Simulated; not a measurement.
# Li: what a guessed cell relaxes into, part 2 of 4

Aim: relax a trial structure of Li and see where it ends, then test the end with a random kick.

DFT PBE, scalar-relativistic, plane waves, PAW.

### 4 Second relaxation, mesh chosen anew

The input, input.yaml:

```yaml
crystal:
  lattice:
    - [3.0233542104, 0.0, 0.0]
    - [-1.5116771052, 2.6183015509, 0.0]
    - [0.0, 0.0, 10.2426035107]
  atoms:
    - { symbol: Li, position: [0.0, 0.0, 0.8656391873] }
    - { symbol: Li, position: [0.0, 0.0, 0.1343608127] }
    - { symbol: Li, position: [0.3333333333, 0.6666666667, 0.6222107548] }
    - { symbol: Li, position: [0.6666666667, 0.3333333333, 0.3777892452] }
basis:
  ecutwfc: 420
kpoints:
  mp_grid: { grid: [18, 18, 6] }
hamiltonian:
  xc: pbe
scf:
  occupations: { method: gaussian, width: 0.1 }
output:
  forces: true
  stress: true
  eigenvalues: true
relax:
  adjacent_minimum: "off"
  f_tol: 0.01
  max_steps: 80
  cell: { stress_tol: 0.05 }
```

Run with:

```console
> dft run input.yaml --threads 1 --pin off --max-ram 2560MiB --backend cpu --events-out ev --progress --plain --runs-dir out
```

Log:

```text
Warning: RAYON_NUM_THREADS=1 ignored (pool sized by the plan → 1); use --threads N
Engine: dft, aarch64-unknown-linux-gnu
Pseudopotentials: kind: paw
Pseudopotential: Li, paw, valence charge 3, recommended cutoff 420 eV (normal), Li.paw
Functional definition: PBE
  parameter kappa = 0.804
  parameter beta = 0.06672455060314922
  exchange = pbe_x(kappa = kappa, mu = beta*pi^2/3)
  correlation = pbe_c(beta = beta)
Crystal: 4 atoms, lattice volume = 81.081 Å³
Basis set: ecut = 420 eV, 1547 PW (Γ), exchange–correlation on 48×48×144 points (8 copies of the dense FFT grid, shifted against one another)
Bands: 10, of which v1, the nominal top of the filled ones, is band 6 counted from 1 (5 counted from 0)
Symmetry: 12 space group operations
Space group: P-3m1 (ITA 164), of the structure as read, at distance tolerance 4.3e-5 Å
k-points: 202 of 1944
Non-local potential: Li, projectors of the file, l = 0: 3, l = 1: 2, l = 2: 1
PAW form: soft (Blöchl's): semilocal exchange-correlation on the pseudo side does not see the compensation charge
PAW one-centre angular grid: Li, 110 points (default); XC on 64 Gauss nodes
Initial density: superposition of atomic densities (neutral atoms: chi_scale 0, normalization atom), corrected by the library's trained network
Initial wavefunctions: pseudopotential atomic-orbital guess
Functional: x = pbe(κ = 0.804, μ = 0.2195149727645171), c = pbe(β = 0.06672455060314922)
SCF iter   1: F=—  HF=-818.687377 eV  |F-HF|=—  |Δ(HF+E_count)|=         —  Δρ=6.66e-4  dr2=5.76e-3  ethr=1.77e-3  ⟨swp⟩=4.1  Hψ=11287  notcnv=0
preconditioner: auto → none  [metal: Δε(μ)=0.016 eV  Ē_g=4.043 eV  σ=0.100 eV  W_gap=0.09  n_scr=6 (ndim 8)  ℏωp=8.2 eV  f_vac=0.000  D(μ)=1.89/eV (n_scr^D=6)  sad-step TF]
SCF iter   2: F=—  HF=-818.686755 eV  |F-HF|=—  |Δ(HF+E_count)|=   6.22e-4  Δρ=3.90e-4  dr2=1.72e-3  ethr=4.80e-5  ⟨swp⟩=1.0  Hψ=3636  notcnv=0
SCF iter   3: F=—  HF=-818.686640 eV  |F-HF|=—  |Δ(HF+E_count)|=   1.15e-4  Δρ=1.76e-4  dr2=5.20e-4  ethr=1.43e-5  ⟨swp⟩=1.0  Hψ=1979  notcnv=0
SCF iter   4: F=—  HF=-818.686592 eV  |F-HF|=—  |Δ(HF+E_count)|=   4.74e-5  Δρ=3.44e-5  dr2=3.51e-6  ethr=4.34e-6  ⟨swp⟩=1.0  Hψ=1979  notcnv=0
SCF iter   5: F=—  HF=-818.686587 eV  |F-HF|=—  |Δ(HF+E_count)|=   5.47e-6  Δρ=7.68e-6  dr2=1.39e-7  ethr=2.92e-8  ⟨swp⟩=1.3  Hψ=2144  notcnv=0
SCF iter   6: F=-818.686587 eV  HF=-818.686587 eV  |F-HF|=4.58e-10  |Δ(HF+E_count)|=   5.34e-8  Δρ=1.45e-6  dr2=1.80e-9  ethr=8.33e-10  ⟨swp⟩=3.5  Hψ=5794  notcnv=0
SCF 1 converged in 6 iterations: F = -818.686587 eV  dr2 = 1.80e-9
relax step   1: F+E_penalty+E_count = -818.68658696 eV  Δ(F+E_penalty+E_count) = +0.000e0 eV  max|allowed force component| = 6.517e-3 eV/Å  Δτ_max = 0.0000 Å  P = +0.018 GPa  Ω = 81.081 Å³  (6 SCF iters, dr2 threshold 1.00e-7 eV, accepted)
Crystal: 4 atoms, lattice volume = 81.137 Å³
Initial density: handed on by an earlier stage of this run
Initial wavefunctions: those handed on with the density
iter 1 solved again at ethr=1.46e-5 eV; its pass at ethr=3.10e-3 eV (dr2=1.75e-3 eV) is discarded
SCF iter   1: F=—  HF=-818.687197 eV  |F-HF|=—  |Δ(HF+E_count)|=         —  Δρ=3.10e-4  dr2=1.76e-3  ethr=1.46e-5  ⟨swp⟩=1.0  Hψ=14685  notcnv=0
preconditioner: auto → none  [metal: Δε(μ)=0.011 eV  Ē_g=4.036 eV  σ=0.100 eV  W_gap=0.06  n_scr=6 (ndim 8)  ℏωp=8.2 eV  f_vac=0.000  D(μ)=1.90/eV (n_scr^D=6)]
SCF iter   2: F=—  HF=-818.689911 eV  |F-HF|=—  |Δ(HF+E_count)|=   2.71e-3  Δρ=1.31e-3  dr2=3.31e-2  ethr=1.46e-5  ⟨swp⟩=1.6  Hψ=2198  notcnv=0  recentre
SCF iter   3: F=—  HF=-818.687048 eV  |F-HF|=—  |Δ(HF+E_count)|=   2.86e-3  Δρ=4.46e-5  dr2=4.81e-6  ethr=1.46e-5  ⟨swp⟩=1.4  Hψ=2127  notcnv=0
SCF iter   4: F=—  HF=-818.687043 eV  |F-HF|=—  |Δ(HF+E_count)|=   4.60e-6  Δρ=2.01e-5  dr2=4.04e-7  ethr=4.01e-8  ⟨swp⟩=1.4  Hψ=2170  notcnv=0
SCF iter   5: F=-818.687043 eV  HF=-818.687043 eV  |F-HF|=6.66e-8  |Δ(HF+E_count)|=   6.16e-8  Δρ=2.74e-6  dr2=7.65e-8  ethr=1.01e-9  ⟨swp⟩=4.0  Hψ=7653  notcnv=0
SCF 2 converged in 5 iterations: F = -818.687043 eV  dr2 = 7.65e-8
relax step   2: F+E_penalty+E_count = -818.68704336 eV  Δ(F+E_penalty+E_count) = -4.564e-4 eV  max|allowed force component| = 1.822e-3 eV/Å  Δτ_max = 0.0066 Å  P = +0.003 GPa  Ω = 81.137 Å³  energy of the carried Pulay correction = -2.112e-7 eV  (5 SCF iters, dr2 threshold 1.21e-7 eV, accepted)
Crystal: 4 atoms, lattice volume = 81.157 Å³
Basis set: ecut = 420 eV, 1523 PW (Γ), exchange–correlation on 48×48×144 points (8 copies of the dense FFT grid, shifted against one another)
iter 1 solved again at ethr=2.79e-6 eV; its pass at ethr=3.10e-3 eV (dr2=3.35e-4 eV) is discarded
SCF iter   1: F=—  HF=-818.687155 eV  |F-HF|=—  |Δ(HF+E_count)|=         —  Δρ=1.47e-4  dr2=3.36e-4  ethr=2.79e-6  ⟨swp⟩=2.0  Hψ=15421  notcnv=0
preconditioner: auto → none  [metal: Δε(μ)=0.009 eV  Ē_g=4.032 eV  σ=0.100 eV  W_gap=0.05  n_scr=6 (ndim 8)  ℏωp=8.2 eV  f_vac=0.000  D(μ)=1.89/eV (n_scr^D=6)]
SCF iter   2: F=—  HF=-818.687666 eV  |F-HF|=—  |Δ(HF+E_count)|=   5.11e-4  Δρ=5.72e-4  dr2=6.34e-3  ethr=2.79e-6  ⟨swp⟩=1.7  Hψ=2236  notcnv=0  recentre
SCF iter   3: F=—  HF=-818.687127 eV  |F-HF|=—  |Δ(HF+E_count)|=   5.39e-4  Δρ=3.55e-5  dr2=2.46e-6  ethr=2.79e-6  ⟨swp⟩=1.5  Hψ=2161  notcnv=0
SCF iter   4: F=—  HF=-818.687124 eV  |F-HF|=—  |Δ(HF+E_count)|=   2.58e-6  Δρ=1.65e-5  dr2=3.10e-7  ethr=2.05e-8  ⟨swp⟩=2.3  Hψ=2892  notcnv=0
SCF iter   5: F=—  HF=-818.687124 eV  |F-HF|=—  |Δ(HF+E_count)|=   5.93e-8  Δρ=2.20e-6  dr2=3.67e-8  ethr=2.59e-9  ⟨swp⟩=1.0  Hψ=2032  notcnv=0
SCF iter   6: F=-818.687124 eV  HF=-818.687124 eV  |F-HF|=5.83e-11  |Δ(HF+E_count)|=   3.40e-9  Δρ=6.13e-7  dr2=2.72e-10  ethr=1.94e-10  ⟨swp⟩=3.0  Hψ=5316  notcnv=0
SCF 3 converged in 6 iterations: F = -818.687124 eV  dr2 = 2.72e-10
relax step   3: F+E_penalty+E_count = -818.68712424 eV  Δ(F+E_penalty+E_count) = -8.088e-5 eV  max|allowed force component| = 3.761e-3 eV/Å  Δτ_max = 0.0031 Å  P = +0.002 GPa  Ω = 81.157 Å³  energy of the carried Pulay correction = -1.828e-7 eV  (6 SCF iters, dr2 threshold 2.33e-8 eV, accepted)
Initial wavefunctions: pseudopotential atomic-orbital guess (no wavefunctions were taken with the density)
iter 1 solved again at ethr=5.12e-10 eV; its pass at ethr=3.10e-3 eV (dr2=6.14e-8 eV) is discarded
SCF iter   1: F=—  HF=-818.687123 eV  |F-HF|=—  |Δ(HF+E_count)|=         —  Δρ=2.49e-5  dr2=1.28e-8  ethr=5.12e-10  ⟨swp⟩=3.2  Hψ=17849  notcnv=0
SCF iter   2: F=—  HF=-818.687123 eV  |F-HF|=—  |Δ(HF+E_count)|=   7.61e-8  Δρ=1.25e-5  dr2=3.14e-8  ethr=1.07e-10  ⟨swp⟩=2.0  Hψ=3299  notcnv=0
SCF iter   3: F=—  HF=-818.687124 eV  |F-HF|=—  |Δ(HF+E_count)|=   3.19e-7  Δρ=9.11e-6  dr2=1.41e-7  ethr=1.07e-10  ⟨swp⟩=1.6  Hψ=2178  notcnv=0  recentre
SCF iter   4: F=—  HF=-818.687124 eV  |F-HF|=—  |Δ(HF+E_count)|=   2.32e-7  Δρ=3.62e-6  dr2=6.51e-10  ethr=1.07e-10  ⟨swp⟩=1.3  Hψ=2105  notcnv=0
SCF iter   5: F=—  HF=-818.687124 eV  |F-HF|=—  |Δ(HF+E_count)|=   5.07e-8  Δρ=1.93e-7  dr2=5.16e-11  ethr=5.42e-12  ⟨swp⟩=1.9  Hψ=2524  notcnv=0
SCF iter   6: F=-818.687124 eV  HF=-818.687124 eV  |F-HF|=4.55e-12  |Δ(HF+E_count)|=  2.61e-11  Δρ=8.24e-8  dr2=8.13e-12  ethr=1.00e-12  ⟨swp⟩=3.0  Hψ=5329  notcnv=0
SCF 4 converged in 6 iterations: F = -818.687124 eV  dr2 = 8.13e-12
relax step   4: F+E_penalty+E_count = -818.68712404 eV  Δ(F+E_penalty+E_count) = +1.976e-7 eV  max|allowed force component| = 3.764e-3 eV/Å  Δτ_max = 0.0000 Å  P = +0.001 GPa  Ω = 81.157 Å³  stress off target by 2.42e-2 GPa  SCF on the basis re-selected at this cell (its energy is not comparable with the rows above)  (6 SCF iters)
basis re-selected at this cell: Δ(F+E_penalty+E_count) = +1.976e-7 eV, ΔP = -0.000 GPa vs the last step (what re-selecting the basis moved, of the pressure what is left beyond the Pulay correction that the steps carried, after the strain that the cell walked since its last selection, with what the two solves' SCF thresholds leave and, on support functions, any second-order correction that the steps lacked; it is no measure of the basis error at this ecutwfc). This SCF's stress stands 2.42e-2 GPa from its target on what of the cell is left free (relax.cell.stress_tol is 5.00e-2 GPa) and its largest allowed force component is 3.76e-3 eV/Å (relax.f_tol is 1.00e-2 eV/Å): within both
SCF converged after 6 iterations
Free energy (F): -818.687124 eV
Harris-Foulkes:  -818.687124 eV  (|F-HF|=4.55e-12)
Internal energy: -818.677651 eV  (E = F + TS)
E sigma→0 (E₀):  -818.682388 eV
Entropy (-TS):   -0.009473 eV (-2.368 meV/atom)
Fermi energy:    0.988020 eV
--- Per-component energies (eV) ---
  E_band       = -365.595536
  E_kinetic    = 84.833167
  E_local      = -530.996111  (includes V_loc(G=0)·N_el)
  E_nonlocal   = -132.973926
  E_hartree    = 157.969933
  E_xc         = -40.277108
  E_vxc        = -51.847659  (∫ρ·V_xc dr)
  E_paw        = -84.048459  (= ΣΔE_a)
  E_vpaw       = -50.550914  (= ΣTr[D̂ρ^β])
  E_aug_tail   = 0.000047  (compensation charges beyond the density's cutoff)
  E_ewald      = -273.185194
  E_smearing   = -0.009473  (= −TS)
  E_closure    = -0.000000  (closes the sum)
  Σ components = -818.687124   (vs F -818.687124, Δ=0.00e0)
--- Forces (eV/Å), atoms counted from 1 ---
  atom   1  Li     0.00000000     0.00000000     0.00263676
  atom   2  Li    -0.00000000    -0.00000000    -0.00263676
  atom   3  Li     0.00000000    -0.00000000     0.00376443
  atom   4  Li    -0.00000000     0.00000000    -0.00376443
  max |Σ_I F_I| component: 1.16e-18 eV/Å
--- Stress (GPa, compression-positive) ---
        0.014363      -0.000000      -0.000000
       -0.000000       0.014363      -0.000000
       -0.000000      -0.000000      -0.024237
  P = ⅓ Tr σ = 0.0015 GPa (0.015 kbar)
--- Band table (eV; the first three rows and the last of 202) ---
  k-point 0: bands = ["-45.5985", "-45.5892", "-45.4565", "-45.4476", "-2.5509", "-1.5352", "-1.4662", "0.7480", "3.5427", "8.1014"]
  k-point 1: bands = ["-45.5985", "-45.5892", "-45.4565", "-45.4476", "-2.5220", "-1.8191", "-1.1288", "0.5820", "3.7758", "7.1260"]
  k-point 2: bands = ["-45.5985", "-45.5892", "-45.4565", "-45.4476", "-2.4364", "-2.0775", "-0.7122", "0.1957", "4.3603", "6.1128"]
  k-point 201: bands = ["-45.5822", "-45.5736", "-45.4362", "-45.4362", "2.7453", "2.7453", "2.8452", "3.5693", "3.5693", "4.3860"]
--- Relaxed structure (3 steps of the walk, 3 accepted, 1 SCFs on fresh bases) ---
  F+E_penalty+E_count = -818.68712404 eV   max|allowed force component| = 3.764e-3 eV/Å   (the final SCF, on the basis selected at the relaxed cell)
  cell:  # Å, volume = 81.1571 Å³
    - [3.013555254824083, 0.0, 9.438157189542284e-19]
    - [-1.5067776274120415, 2.609815406385743, -4.719078594771142e-19]
    - [3.197485151775848e-18, 7.2922991775003e-33, 10.319001263951028]
  atoms:
    - { symbol: Li, position: [1.218501541273109e-19, -1.2052532527843829e-33, 0.8661251308049629] }
    - { symbol: Li, position: [-1.2185015412731089e-19, 1.0504782006149966e-33, 0.13387486919503708] }
    - { symbol: Li, position: [0.3333333333333333, 0.6666666666666667, 0.622351996939457] }
    - { symbol: Li, position: [0.6666666666666667, 0.33333333333333337, 0.37764800306054297] }
```

It took 71 s on 1 thread of Arm Neoverse N1, shared host; peak memory 0.44 GiB.

The steps of the relaxation:

| step | E - E(step 1) (eV/cell) | largest force component (eV/Å) | pressure (GPa) | volume (Å³) |
| --- | --- | --- | --- | --- |
| 1 | 0.0000 | 0.0065 | 0.02 | 81.08 |
| 2 | -0.0005 | 0.0018 | 0.00 | 81.14 |
| 3 | -0.0005 | 0.0038 | 0.00 | 81.16 |
| 4 | -0.0005 | 0.0038 | 0.00 | 81.16 |

Step 1 is the start. Step 4 repeats the geometry before it on a plane-wave basis chosen anew for that cell, so its energy need not be comparable with the rows above.

|  | before | after | change |
| --- | --- | --- | --- |
| a (Å) | 3.023 | 3.014 | -0.3 % |
| b (Å) | 3.023 | 3.014 | -0.3 % |
| c (Å) | 10.243 | 10.319 | +0.7 % |
| volume (Å³/atom) | 20.27 | 20.29 | +0.1 % |
| shortest distance (Å) | 2.752 | 2.763 | +0.4 % |
| space group (0.01 Å) | P-3m1 | P-3m1 | same |

Forces and stress were held to the start's 12 operations: a distortion of lower symmetry was not tested.

### 5 Changed: basis.precision f64, n_extra_bands 4, eigensolver.kind davidson

input.yaml, as its differences from that of step 4:

```diff
@@ -12,2 +12,3 @@
   ecutwfc: 420
+  precision: f64
 kpoints:
@@ -18,6 +19,8 @@
   occupations: { method: gaussian, width: 0.1 }
+  n_extra_bands: 4
+  eigensolver: { kind: davidson }
 output:
   forces: true
+  eigenvalues: true
   stress: true
-  eigenvalues: true
 relax:
```

Run with:

```console
> dft run input.yaml --threads 1 --pin off --max-ram 2560MiB --backend cpu --events-out ev --progress --plain --runs-dir out
```

Log, cut to the lines that bear on the results:

```text
Warning: RAYON_NUM_THREADS=1 ignored (pool sized by the plan → 1); use --threads N
scf.n_extra_bands = 4 over 6 filled bands (N_el = 12.0): the run solves 10 bands
[...]
[... 3 set-up lines as earlier in the session ...]
[...]
Crystal: 4 atoms, lattice volume = 81.081 Å³
[...]
    - [3.0135582273786885, 0.0, 9.43487178824794e-19]
    - [-1.5067791136893443, 2.6098179806935455, -4.7174358941239825e-19]
    - [3.1963721143846075e-18, 0.0, 10.31897615542349]
  atoms:
    - { symbol: Li, position: [1.208139346270385e-19, 1.765355050486472e-33, 0.866120998318308] }
    - { symbol: Li, position: [-1.208139346270383e-19, -1.765355050486472e-33, 0.13387900168169237] }
    - { symbol: Li, position: [0.3333333333333334, 0.666666666666667, 0.6223597685648089] }
    - { symbol: Li, position: [0.6666666666666669, 0.3333333333333334, 0.3776402314351913] }
```

Wall time 79 s (1 thread of Arm Neoverse N1, shared host); peak memory 0.38 GiB.

```
    run     ending  energy change  pressure (GPa)  gap (eV)  force (eV/Å)  cycles  time
 step 4  converged              0             0.0      0.00          0.00       -  71 s
variant  converged   0.0 meV/atom             0.0      0.00          0.00       -  79 s
```

Same state: the changed arithmetic precision and solver leaves the energy within 0.5 meV/atom.

### 6 Kick test: the unmoved cell on a coarse mesh

The input, input.yaml:

```yaml
crystal:
  lattice:
    - [1.5067776274, -2.6098154064, 0.0]
    - [-4.5203328822, -2.6098154064, 0.0]
    - [0.0, 0.0, -10.319001264]
  atoms:
    - { symbol: Li, position: [0.0, 1.0, 0.1338748692] }
    - { symbol: Li, position: [0.5, 0.5, 0.1338748692] }
    - { symbol: Li, position: [0.5, 0.5, 0.8661251308] }
    - { symbol: Li, position: [1.0, 0.0, 0.8661251308] }
    - { symbol: Li, position: [0.5, 0.8333333333, 0.3776480031] }
    - { symbol: Li, position: [1.0, 0.3333333333, 0.3776480031] }
    - { symbol: Li, position: [1.0, 0.6666666667, 0.6223519969] }
    - { symbol: Li, position: [0.5, 0.1666666667, 0.6223519969] }
basis:
  ecutwfc: 420
kpoints:
  mp_grid: { grid: [8, 4, 2] }
hamiltonian:
  xc: pbe
scf:
  occupations: { method: gaussian, width: 0.2 }
  lower_state_search: "off"
output:
  forces: true
  stress: true
  eigenvalues: true
```

Run with:

```console
> dft run input.yaml --threads 1 --pin off --max-ram 2560MiB --backend cpu --events-out ev --progress --plain --runs-dir out
```

Log, cut to the lines that bear on the results:

```text
[...]
SCF converged after 6 iterations
Free energy (F): -1637.400153 eV
[...]
E sigma→0 (E₀):  -1637.355759 eV
Entropy (-TS):   -0.088789 eV (-11.099 meV/atom)
Fermi energy:    0.974275 eV
[...]
--- Forces (eV/Å), atoms counted from 1 ---
  atom   1  Li    -0.00278534    -0.00160812    -0.00047567
  atom   2  Li    -0.00278534    -0.00160812    -0.00047567
  atom   3  Li     0.00278534     0.00160812     0.00047567
[...]
--- Stress (GPa, compression-positive) ---
        0.030398      -0.193373       0.002037
       -0.193373       0.253686       0.001176
        0.002037       0.001176      -0.107183
  P = ⅓ Tr σ = 0.0590 GPa (0.590 kbar)
--- Band table (eV; the first three rows and the last of 30) ---
  k-point 0: bands = ["-45.5994", "-45.5901", "-45.5849", "-45.5762", "-45.4522", "-45.4433", "-45.4351", "-45.4322", "-2.5506", "-1.5356", "-1.4660", "0.7485", "1.0935", "1.2218", "2.1962", "2.5793", "3.5419", "4.0018", "4.3483", "5.9004"]
[...]
```

It took 10 s on 1 thread of Arm Neoverse N1, shared host; peak memory 0.36 GiB.

The cell holds 8 atoms, 2 times the relaxed one.

(Continued in part 3 of 4.)
